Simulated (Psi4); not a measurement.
# RbNa (SMILES [Na][Rb]): PBE/def2-QZVPP (core potential, sweep point 6)

Aim: the vertical singlet–triplet gap of RbNa at PBE/def2-QZVPP (core potential, sweep point 6), from 2 runs. 

Program for the calculation: Psi4 1.11.

**1. The system as given**

RbNa has 2 atoms, charge 0, and is taken as a singlet. SMILES: `[Na][Rb]`. Geometry: a GFN2-xTB relaxation, a rough one for these elements and not checked as a minimum.

Bond lengths: Na1–Rb2 3.278 Å.

**2. A single-point energy at PBE/def2-QZVPP (core potential, sweep point 6)**

job.dat

```
memory 1600 mb

molecule geom {
  0 1
  Na     0.000000     0.000000     0.000000
  Rb     0.000000     0.000000     3.278080
  units angstrom
  symmetry c1
}

set basis def2-QZVPP
set puream true
set scf_type pk
set dft_radial_points 99
set dft_spherical_points 590

energy_value = energy("pbe")
```

Run with:

```console
$ psi4 -n 1 job.dat job.out
```

job.out:

```text
[...]
    !!!  WARNING: ECP capability is in beta. Please check occupations closely.  !!!
[...]
  Running in c1 symmetry.
[...]
  Nuclear repulsion =   15.981472037390789
[...]
  Multiplicity = 1
[...]
  Nalpha       = 10
  Nbeta        = 10
[...]
    Number of basis functions: 121
[...]
   @RKS iter   1:  -186.20505331942451   -4.03172e-01   2.29303e-03 DIIS/ADIIS
[...]
   @RKS iter   8:  -186.27209875510948   -2.10881e-08   6.42953e-07 DIIS
[...]
    Orbital Energies [Eh]
    ---------------------
    Doubly Occupied:
       1A    -37.937412     2A     -2.050765     3A     -1.182607
       4A     -1.028334     5A     -1.027303     6A     -1.027303
       7A     -0.585547     8A     -0.585103     9A     -0.585103
      10A     -0.103039
[...]
  @RKS Final Energy:  -186.27209875510948
   => Energetics <=
    Nuclear Repulsion Energy =             15.9814720373907893
    One-Electron Energy =                -299.5022633650867192
    Two-Electron Energy =                 115.2459309227433408
    DFT Exchange-Correlation Energy =     -17.9972383501569055
    Empirical Dispersion Energy =           0.0000000000000000
    VV10 Nonlocal Energy =                  0.0000000000000000
    Total Energy =                       -186.2720987551094822
[...]
 Multipole Moments:
 ------------------------------------------------------------------------------------
     Multipole            Electronic (a.u.)      Nuclear  (a.u.)        Total (a.u.)
 ------------------------------------------------------------------------------------
 L = 1.  Multiply by 2.5417464519 to convert [e a0] to [Debye]
 Dipole X            :         -0.0000002            0.0000000           -0.0000002
 Dipole Y            :          0.0000000            0.0000000            0.0000000
 Dipole Z            :         42.8526614          -41.7443631            1.1082983
 Magnitude           :                                                    1.1082983
[...]
```

Wall time 8.4 s (1 thread of Intel Xeon Platinum 8375C at 2.90GHz (Ice Lake), shared host); peak memory 0.8 GiB.

**3. The triplet**

calc.inp

```
memory 1600 mb

molecule system {
  0 3
  Na     0.000000     0.000000     0.000000
  Rb     0.000000     0.000000     3.278080
  symmetry c1
}

set basis def2-QZVPP
set reference uks
set puream true
set scf_type pk
set dft_radial_points 99
set dft_spherical_points 590
set maxiter 150

energy('pbe')
```

Run with:

```console
$ psi4 calc.inp calc.out -n 1
```

calc.out:

```text
[...]
    !!!  WARNING: ECP capability is in beta. Please check occupations closely.  !!!
[...]
  Running in c1 symmetry.
[...]
  Nuclear repulsion =   15.981472037390789
[...]
  Multiplicity = 3
[...]
  Nalpha       = 11
  Nbeta        = 9
[...]
    Number of basis functions: 121
[...]
   @UKS iter   1:  -186.19607487263457   -3.94193e-01   1.90482e-03 ADIIS/DIIS
[...]
   @UKS iter   7:  -186.23639502552669   -1.91713e-07   3.98407e-07 DIIS
[...]
   @S^2 Observed:                2.000139872E+00
[...]
    Orbital Energies [Eh]
    ---------------------
    Alpha Occupied:
       1A    -37.974448     2A     -2.089027     3A     -1.196213
       4A     -1.066500     5A     -1.065792     6A     -1.065792
       7A     -0.601182     8A     -0.598596     9A     -0.598596
      10A     -0.137676    11A     -0.079180
    Alpha Virtual:
      12A     -0.056632    13A     -0.056632    14A     -0.036015
      15A     -0.023097    16A     -0.023097    17A     -0.013534
      18A     -0.005812    19A     -0.005812    20A      0.003284
      21A      0.010893    22A      0.010893    23A      0.014889
      24A      0.016941    25A      0.016941    26A      0.023905
[...]
  @UKS Final Energy:  -186.23639502552669
   => Energetics <=
    Nuclear Repulsion Energy =             15.9814720373907893
    One-Electron Energy =                -298.9605173601505044
    Two-Electron Energy =                 114.7369549038323697
    DFT Exchange-Correlation Energy =     -17.9943046065993819
    Empirical Dispersion Energy =           0.0000000000000000
    VV10 Nonlocal Energy =                  0.0000000000000000
    Total Energy =                       -186.2363950255266900
[...]
 Multipole Moments:
 ------------------------------------------------------------------------------------
     Multipole            Electronic (a.u.)      Nuclear  (a.u.)        Total (a.u.)
 ------------------------------------------------------------------------------------
 L = 1.  Multiply by 2.5417464519 to convert [e a0] to [Debye]
 Dipole X            :         -0.0000001            0.0000000           -0.0000001
 Dipole Y            :          0.0000000            0.0000000            0.0000000
 Dipole Z            :         41.7012315          -41.7443631           -0.0431316
 Magnitude           :                                                    0.0431316
[...]
```

Wall time 9.6 s (1 thread of Intel Xeon Platinum 8375C at 2.90GHz (Ice Lake), shared host); peak memory 0.77 GiB.

**4. Outcome**

At PBE/def2-QZVPP (core potential, sweep point 6):

| quantity | value |
| --- | --- |
| singlet: total energy | -186.27210 Eh |
| singlet: dipole moment | 2.82 D |
| singlet: HOMO energy | -2.80 eV |
| singlet: LUMO energy | -1.58 eV |
| singlet: HOMO–LUMO gap | 1.22 eV |
| triplet: total energy | -186.23640 Eh |
| triplet: dipole moment | 0.11 D |
| triplet: HOMO energy (highest over α and β) | -2.15 eV |
| triplet: ⟨S²⟩ | 2.000 |
| vertical energy of the triplet above the singlet | 0.972 eV |

At this shape the triplet lies 0.97 eV (93.7 kJ/mol) above the singlet.
